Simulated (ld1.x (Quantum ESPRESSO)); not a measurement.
# Pseudopotential generation for fluorine: TM, PBE

Do these settings give a usable potential? It is generated, then checked for transferability, scattering, ghosts and hardness.

Program: ld1.x (Quantum ESPRESSO) 7.5. Reference atom: PBE, scalar-relativistic, spherical and spin-unpolarised. All values are calculated.

### 1 The design

Typed settings, in words:

```
element                 : fluorine (F, Z = 9)
type                    : norm-conserving Troullier–Martins (Kleinman–Bylander form)
frozen core             : [He]
valence charge          : 7
reference configuration : 2s2 2p5
partial waves           : 2s (bound): rc 0.65 bohr; 2p (bound): rc 1.30 bohr; 3d channel at 0.2 Ry: rc 1.35 bohr
local potential         : all-electron potential smoothed inside 0.65 bohr (lloc = -2)
core correction         : a·sin(br)/r model core inside 0.60 bohr
```

The outer shells as boxes (Hund's rule for the drawing; the calculation is spin-unpolarised):

```
[He] core
2s [↑↓]
2p [↑↓][↑↓][↑ ]
```

An earlier all-electron run gives the scale for the radii.

All-electron outer shells of the reference configuration (PBE, scalar-relativistic, ld1.x):

| shell | level (eV) | outermost node (bohr) | outermost maximum (bohr) |
| --- | --- | --- | --- |
| 1s | -663.37 | – | 0.11 |
| 2s | -29.90 | 0.24 | 0.76 |
| 2p | -11.11 | – | 0.71 |

### 2 The generation run

File F.in:

```
 &input
   title='F', zed=9., rel=1, dft='PBE', iswitch=3,
   config='[He] 2s2 2p5 3d-2',
   nld=3, rlderiv=1.50, eminld=-4.0, emaxld=5.0, deld=0.02
 /
 &inputp
   pseudotype=2, tm=.true., lloc=-2, rcloc=0.65,
   nlcc=.true., rcore=0.60,
   file_pseudopw='F.UPF', file_wfcaegen='ae.wfc', file_wfcncgen='nc.wfc', file_beta='beta', file_chi='chi'
 /
3
2S  1  0   2.00   0.00  0.65  0.65  0.0
2P  2  1   5.00   0.00  1.30  1.30  0.0
3D  3  2  -2.00   0.20  1.35  1.35  0.0
 &test
   configts(1)='2s2 2p5'
 /
```

On the command line:

```
$ ld1.x < F.in > F.out
```

Output in F.out (without the banner and most projector matrices):

```text
     Program LD1 v.7.5
     --------------------------- All-electron run ----------------------------

     F
     scalar relativistic calculation

     atomic number is  9.00
     dft =PBE   lsd =0 sic =0 latt =0  beta=0.20 tr2=1.0E-14
     Exchange-correlation= PBE
                           (   1   4   3   4   0   0   0)
     mesh =1105 r(mesh) =  99.76081 a.u. xmin = -7.00 dx = 0.01250
     1 Ry =  13.60569312 eV, c = 137.03599908

     n l     nl                  e(Ry)          e(Ha)          e(eV)
     1 0     1S 1( 2.00)       -48.7570       -24.3785      -663.3734
     2 0     2S 1( 2.00)        -2.1976        -1.0988       -29.8996
     2 1     2P 1( 5.00)        -0.8167        -0.4083       -11.1117

     final scf error:  6.3E-15 reached in  26 iterations

     Etot =    -199.489330 Ry,     -99.744665 Ha,   -2714.190600 eV

     Ekin =     199.322998 Ry,      99.661499 Ha,    2711.927538 eV
     Encl =    -477.724055 Ry,    -238.862027 Ha,   -6499.766885 eV
     Eh   =      99.339620 Ry,      49.669810 Ha,    1351.584389 eV
     Exc  =     -20.427893 Ry,     -10.213946 Ha,    -277.935642 eV

     normalization and overlap integrals

     s(1S/1S) =  1.000000  <r> =   0.1763  <r2> =    0.0420  r(max) =   0.1139
     s(2S/2S) =  1.000000  <r> =   1.0034  <r2> =    1.2282  r(max) =   0.7617
     s(2P/2P) =  1.000000  <r> =   1.1050  <r2> =    1.6384  r(max) =   0.7066

     ------------------------ End of All-electron run ------------------------

     --------------------- Generating NC pseudopotential ---------------------

      Generating local potential from pseudized AE potential:
      Matching radius rcloc =   0.6500
      Enforcing V''(0)=0 (lloc=-2)

      Local pseudo, rcloc= 0.656 Estimated cut-off energy=    69.04 Ry

      Computing core charge for nlcc:

       r > 0.60 : true rho core
       r < 0.60 : rho core = a sin(br)/r    a=   0.40  b=   4.68

      Integrated core pseudo-charge :   0.06

      Wfc   2S  rcut= 0.656  Using Troullier-Martins method

      Wfc   2P  rcut= 1.288  Using Troullier-Martins method

      Wfc   3D  rcut= 1.354  Using Troullier-Martins method

     ------------------- End of pseudopotential generation -------------------

     [... the all-electron block is printed once more ...]


     Computing logarithmic derivative in   1.50538
     Computing logarithmic derivative in   1.50538
     Computing the partial wave expansion
     R is outside the sphere for l=    0 j= 0.00
     R is outside the sphere for l=    1 j= 0.00
     R is outside the sphere for l=    2 j= 0.00

     ---------------------- Testing the pseudopotential ----------------------

     F
     scalar relativistic calculation

     atomic number is  9.00   valence charge is  7.00
     dft =PBE   lsd =0 sic =0 latt =0  beta=0.20 tr2=1.0E-14
     mesh =1105 r(mesh) =  99.76081 xmin = -7.00 dx = 0.01250

     n l     nl             e AE (Ry)        e PS (Ry)    De AE-PS (Ry)
     1 0     2S   1( 2.00)       -2.19758       -2.19764        0.00006
     2 1     2P   1( 5.00)       -0.81670       -0.81670        0.00001

     eps = 1.5E-16  iter =  6

     Etot =    -199.489330 Ry,     -99.744665 Ha,   -2714.190600 eV
     Etotps =   -47.909227 Ry,     -23.954613 Ha,    -651.838236 eV

     Ekin =      33.545015 Ry,      16.772508 Ha,     456.403181 eV
     Encl =    -111.730826 Ry,     -55.865413 Ha,   -1520.175335 eV
     Ehrt =      41.979538 Ry,      20.989769 Ha,     571.160717 eV
     Ecxc =      -9.094141 Ry,      -4.547070 Ha,    -123.732090 eV
     (Ecc =      -0.047817 Ry,      -0.023909 Ha,      -0.650586 eV)
     Epseu=      -2.608813 Ry,      -1.304406 Ha,     -35.494709 eV

     ---------------------- End of pseudopotential test ----------------------
```

Run time: 0.91 s. Hardware: 1 thread of Neoverse-V1, shared host. (Generation and the later configuration tests together.)

Partial waves on a coarse radial grid (AE all-electron, PS pseudo):

| r (bohr) | 2s AE | 2s PS | 2p AE | 2p PS |
| --- | --- | --- | --- | --- |
| 0.068 | -0.4328 | 0.0750 | 0.0734 | 0.0283 |
| 0.135 | -0.3911 | 0.1548 | 0.2193 | 0.1081 |
| 0.202 | -0.1673 | 0.2466 | 0.3784 | 0.2292 |
| 0.270 | 0.1083 | 0.3572 | 0.5261 | 0.3789 |
| 0.338 | 0.3687 | 0.4868 | 0.6491 | 0.5368 |
| 0.405 | 0.5848 | 0.6265 | 0.7443 | 0.6822 |
| 0.473 | 0.7560 | 0.7648 | 0.8157 | 0.8045 |
| 0.540 | 0.8780 | 0.8788 | 0.8634 | 0.8915 |
| 0.608 | 0.9600 | 0.9600 | 0.8923 | 0.9435 |
| 0.675 | 1.0061 | 1.0061 | 0.9047 | 0.9625 |
| 0.742 | 1.0246 | 1.0246 | 0.9046 | 0.9568 |
| 0.810 | 1.0214 | 1.0214 | 0.8944 | 0.9343 |
| 0.878 | 1.0016 | 1.0016 | 0.8766 | 0.9025 |
| 0.945 | 0.9703 | 0.9703 | 0.8536 | 0.8678 |
| 1.013 | 0.9302 | 0.9302 | 0.8262 | 0.8324 |
| 1.080 | 0.8852 | 0.8852 | 0.7967 | 0.7986 |
| 1.148 | 0.8363 | 0.8363 | 0.7649 | 0.7653 |
| 1.215 | 0.7866 | 0.7866 | 0.7328 | 0.7328 |
| 1.283 | 0.7359 | 0.7359 | 0.6998 | 0.6998 |
| 1.350 | 0.6865 | 0.6865 | 0.6674 | 0.6674 |
| 1.418 | 0.6378 | 0.6378 | 0.6350 | 0.6350 |
| 1.485 | 0.5916 | 0.5916 | 0.6037 | 0.6037 |
| 1.553 | 0.5468 | 0.5468 | 0.5729 | 0.5729 |
| 1.620 | 0.5051 | 0.5051 | 0.5435 | 0.5435 |
| 1.688 | 0.4651 | 0.4651 | 0.5148 | 0.5148 |
| 1.755 | 0.4282 | 0.4282 | 0.4876 | 0.4876 |

### 3 Transferability test

File F.test.in:

```
 &input
   title='F', zed=9., rel=1, dft='PBE', iswitch=2,
   config='[He] 2s2 2p5 3d-2'
 /
 &test
   file_pseudo='F.UPF', nconf=8,
   configts(1)='2s2 2p5',
   configts(2)='2s2 2p4',
   configts(3)='2s2 2p3',
   configts(4)='2s2 2p2',
   configts(5)='2s1 2p6',
   configts(6)='2s2 2p4.5',
   configts(7)='2s2 2p5.3',
   configts(8)='2s2 2p1'
 /
```

On the command line:

```
$ ld1.x < F.test.in > F.test.out
```

F.test.out, the pseudopotential blocks:

```text
     ---------------------- Testing the pseudopotential ----------------------

     F
     scalar relativistic calculation

     atomic number is  9.00   valence charge is  7.00
     dft =PBE   lsd =0 sic =0 latt =0  beta=0.20 tr2=1.0E-14
     mesh =1105 r(mesh) =  99.76081 xmin = -7.00 dx = 0.01250

     n l     nl             e AE (Ry)        e PS (Ry)    De AE-PS (Ry)
     1 0     2S   1( 2.00)       -2.19758       -2.19764        0.00006
     2 1     2P   1( 5.00)       -0.81670       -0.81670        0.00001

     eps = 2.6E-16  iter =  6

     Etot =    -199.489330 Ry,     -99.744665 Ha,   -2714.190600 eV
     Etotps =   -47.909227 Ry,     -23.954613 Ha,    -651.838236 eV

     Ekin =      33.545015 Ry,      16.772507 Ha,     456.403180 eV
     Encl =    -111.730826 Ry,     -55.865413 Ha,   -1520.175334 eV
     Ehrt =      41.979538 Ry,      20.989769 Ha,     571.160717 eV
     Ecxc =      -9.094141 Ry,      -4.547070 Ha,    -123.732090 eV
     (Ecc =      -0.047817 Ry,      -0.023909 Ha,      -0.650586 eV)
     Epseu=      -2.608813 Ry,      -1.304406 Ha,     -35.494709 eV

     ---------------------- End of pseudopotential test ----------------------

     ---------------------- Testing the pseudopotential ----------------------

     F
     [...]
     n l     nl             e AE (Ry)        e PS (Ry)    De AE-PS (Ry)
     1 0     2S   1( 2.00)       -3.48292       -3.48528        0.00236
     2 1     2P   1( 4.00)       -2.08065       -2.07820       -0.00245

     eps = 1.3E-16  iter =  9

     Etot =    -198.064175 Ry,     -99.032088 Ha,   -2694.800384 eV
     Etotps =   -46.484722 Ry,     -23.242361 Ha,    -632.456866 eV
     dEtot_ae =       1.425155 Ry
     dEtot_ps =       1.424504 Ry,   Delta E=       0.000650 Ry

     [...]
     ---------------------- End of pseudopotential test ----------------------

     ---------------------- Testing the pseudopotential ----------------------

     F
     [...]
     n l     nl             e AE (Ry)        e PS (Ry)    De AE-PS (Ry)
     1 0     2S   1( 2.00)       -4.99731       -4.99886        0.00155
     2 1     2P   1( 3.00)       -3.60167       -3.58649       -0.01518  !

     eps = 4.1E-15  iter =  9

     Etot =    -195.242940 Ry,     -97.621470 Ha,   -2656.415526 eV
     Etotps =   -43.670887 Ry,     -21.835444 Ha,    -594.172688 eV
     dEtot_ae =       4.246390 Ry
     dEtot_ps =       4.238340 Ry,   Delta E=       0.008050 Ry

     [...]
     ---------------------- End of pseudopotential test ----------------------

     ---------------------- Testing the pseudopotential ----------------------

     F
     [...]
     n l     nl             e AE (Ry)        e PS (Ry)    De AE-PS (Ry)
     1 0     2S   1( 2.00)       -6.70364       -6.69465       -0.00899  !
     2 1     2P   1( 2.00)       -5.34782       -5.29817       -0.04965  !

     eps = 1.6E-15  iter = 12

     Etot =    -190.786158 Ry,     -95.393079 Ha,   -2595.777923 eV
     Etotps =   -39.243951 Ry,     -19.621976 Ha,    -533.941161 eV
     dEtot_ae =       8.703171 Ry
     dEtot_ps =       8.665275 Ry,   Delta E=       0.037896 Ry

     [...]
     ---------------------- End of pseudopotential test ----------------------

     ---------------------- Testing the pseudopotential ----------------------

     F
     [...]
     n l     nl             e AE (Ry)        e PS (Ry)    De AE-PS (Ry)
     1 0     2S   1( 1.00)       -2.23280       -2.23250       -0.00030
     2 1     2P   1( 6.00)       -0.84819       -0.85024        0.00205

     eps = 3.3E-16  iter = 10

     Etot =    -198.106554 Ry,     -99.053277 Ha,   -2695.376983 eV
     Etotps =   -46.527629 Ry,     -23.263815 Ha,    -633.040645 eV
     dEtot_ae =       1.382775 Ry
     dEtot_ps =       1.381597 Ry,   Delta E=       0.001178 Ry

     [...]
     ---------------------- End of pseudopotential test ----------------------

     ---------------------- Testing the pseudopotential ----------------------

     F
     [...]
     n l     nl             e AE (Ry)        e PS (Ry)    De AE-PS (Ry)
     1 0     2S   1( 2.00)       -2.80814       -2.80941        0.00128
     2 1     2P   1( 4.50)       -1.41356       -1.41305       -0.00051

     eps = 2.0E-15  iter =  9

     Etot =    -198.934914 Ry,     -99.467457 Ha,   -2706.647396 eV
     Etotps =   -47.354855 Ry,     -23.677427 Ha,    -644.295619 eV
     dEtot_ae =       0.554415 Ry
     dEtot_ps =       0.554372 Ry,   Delta E=       0.000043 Ry

     [...]
     ---------------------- End of pseudopotential test ----------------------

     ---------------------- Testing the pseudopotential ----------------------

     F
     [...]
     n l     nl             e AE (Ry)        e PS (Ry)    De AE-PS (Ry)
     1 0     2S   1( 2.00)       -1.86725       -1.86671       -0.00054
     2 1     2P   1( 5.30)       -0.49676       -0.49675       -0.00001

     eps = 7.1E-15  iter = 14

     Etot =    -199.685554 Ry,     -99.842777 Ha,   -2716.860368 eV
     Etotps =   -48.105473 Ry,     -24.052737 Ha,    -654.508306 eV
     dEtot_ae =      -0.196224 Ry
     dEtot_ps =      -0.196247 Ry,   Delta E=       0.000022 Ry

     [...]
     ---------------------- End of pseudopotential test ----------------------

     ---------------------- Testing the pseudopotential ----------------------

     F
     [...]
     n l     nl             e AE (Ry)        e PS (Ry)    De AE-PS (Ry)
     1 0     2S   1( 2.00)       -8.57765       -8.53916       -0.03849  !
     2 1     2P   1( 1.00)       -7.29740       -7.17620       -0.12120  !

     eps = 8.4E-15  iter = 19

     Etot =    -184.479831 Ry,     -92.239915 Ha,   -2509.975963 eV
     Etotps =   -33.018976 Ry,     -16.509488 Ha,    -449.246061 eV
     dEtot_ae =      15.009499 Ry
     dEtot_ps =      14.890250 Ry,   Delta E=       0.119249 Ry

     [...]
     ---------------------- End of pseudopotential test ----------------------
```

Energies count from the reference configuration 2s2 2p5; the error is all-electron less pseudo.

```tsv
valence configuration	charge	ΔE all-electron (eV)	error AE − PS (meV)
2s2 2p4	+1	19.390	+8.8
2s2 2p3	+2	57.775	+110
2s2 2p2	+3	118.413	+516
2s1 2p6	0	18.814	+16
2s2 2p4.5	+0.5	7.543	+0.6
2s2 2p5.3	-0.3	-2.670	+0.3
2s2 2p1	+4	204.215	+1622
```

### 4 Logarithmic derivatives

Taken from the files of the generation run. The phase is arctan(r·u′/u) with u = r·R, unwrapped, with energies in Ry. A pole is an energy at which the radial function vanishes at the test radius. The pseudo phase is shifted by a multiple of π to meet the all-electron one at the reference energy. Levels narrower than the energy grid can be missing from the poles. The last column is the largest difference on the grid between −1 and +1 Ry.

| channel | radius (bohr) | reference (Ry) | poles AE | poles PS | window around the reference with phases within 0.05 rad (Ry) | largest difference near zero (rad) |
| --- | --- | --- | --- | --- | --- | --- |
| s | 1.50 | -2.20 | -0.86 | -0.86 | the whole range | 0.001 |
| p | 1.50 | -0.82 | 0.46 | 0.47 | below 4.5 | 0.003 |
| d | 1.50 | 0.20 | none | none | the whole range | 0.000 |

Phases (rad) along the scan:

| E (Ry) | p AE | p PS | d AE | d PS |
| --- | --- | --- | --- | --- |
| -4.00 | 1.191 | 1.192 | 1.301 | 1.301 |
| -3.52 | 1.151 | 1.152 | 1.290 | 1.290 |
| -3.04 | 1.095 | 1.096 | 1.278 | 1.278 |
| -2.56 | 1.006 | 1.008 | 1.264 | 1.264 |
| -2.08 | 0.847 | 0.849 | 1.249 | 1.249 |
| -1.60 | 0.494 | 0.496 | 1.231 | 1.231 |
| -1.12 | -0.316 | -0.316 | 1.210 | 1.210 |
| -0.64 | -1.068 | -1.068 | 1.186 | 1.186 |
| -0.16 | -1.387 | -1.386 | 1.157 | 1.157 |
| 0.32 | -1.539 | -1.537 | 1.121 | 1.121 |
| 0.80 | -1.632 | -1.629 | 1.075 | 1.075 |
| 1.28 | -1.699 | -1.694 | 1.017 | 1.017 |
| 1.76 | -1.754 | -1.748 | 0.940 | 0.940 |
| 2.24 | -1.805 | -1.797 | 0.833 | 0.833 |
| 2.72 | -1.857 | -1.846 | 0.679 | 0.680 |
| 3.20 | -1.914 | -1.898 | 0.453 | 0.454 |
| 3.68 | -1.981 | -1.958 | 0.131 | 0.133 |
| 4.16 | -2.066 | -2.031 | -0.261 | -0.257 |
| 4.64 | -2.180 | -2.126 | -0.624 | -0.620 |

### 5 Cutoff and ghost test in a Bessel basis

This step uses the generator's waves and projectors in a separate script. Basis: spherical Bessel functions vanishing at 20 bohr, q² up to the cutoff; potential fixed at the reference.

All-electron valence levels (Ry): 2s -2.1976, 2p -0.8167. The lowest levels of each channel (Ry) by cutoff; the last column sums, over occupied levels, occupation times the distance from the level at 400 Ry. A positive value is a state of the box, at any cutoff.

```csv
cutoff (Ry),s #1,p #1,d #1,f #1,Σ f·Δε (mRy)
8,-1.8942,-0.0110,0.0806,0.1213,4635.3
15,-1.9672,-0.1368,0.0806,0.1213,3860.2
25,-1.9817,-0.3600,0.0806,0.1213,2715.1
40,-2.0682,-0.6332,0.0806,0.1213,1176.4
55,-2.1355,-0.7705,0.0806,0.1213,355.3
80,-2.1815,-0.8151,0.0806,0.1213,40.3
110,-2.1931,-0.8163,0.0806,0.1213,11.0
120,-2.1934,-0.8164,0.0806,0.1213,9.9
160,-2.1939,-0.8167,0.0806,0.1213,7.5
230,-2.1968,-0.8167,0.0806,0.1213,1.6
260,-2.1973,-0.8167,0.0806,0.1213,0.5
350,-2.1975,-0.8167,0.0806,0.1213,0.0
400,-2.1976,-0.8167,0.0806,0.1213,0.0
```

The sum stays within 10 mRy from 120 Ry and within 1 mRy from 260 Ry. The sum leaves out empty levels, which can need more. Ghost test: no level below the all-electron spectrum of its channel (s, p, d, f tested).

### 6 What came out

```
                                                quantity                   value
               cutoffs for 10 and 1 mRy, occupied levels       120 Ry and 260 Ry
                                            bound ghosts              none found
                            largest test error (AE − PS)  +1622 meV, for 2s2 2p1
largest phase difference near zero energy, channels read               0.003 rad
```

In words: By total energies transferability is poor: the largest error is 1622 meV on 204.2 eV, for 2s2 2p1. That test lies far up in energy; among those under 40 eV, nearer to bonding, the largest error is 16 meV. It counts as hard, with 120 Ry needed at the looser tolerance. The slowest level is 2s: taken alone it needs 230 Ry to come within 1 mRy, against 90 Ry for 2p. It is free of bound ghosts as far as tested. Near zero energy the phases of the channels with partial waves agree within 0.003 rad. These are tests on the free atom; a crystal test is still owed.
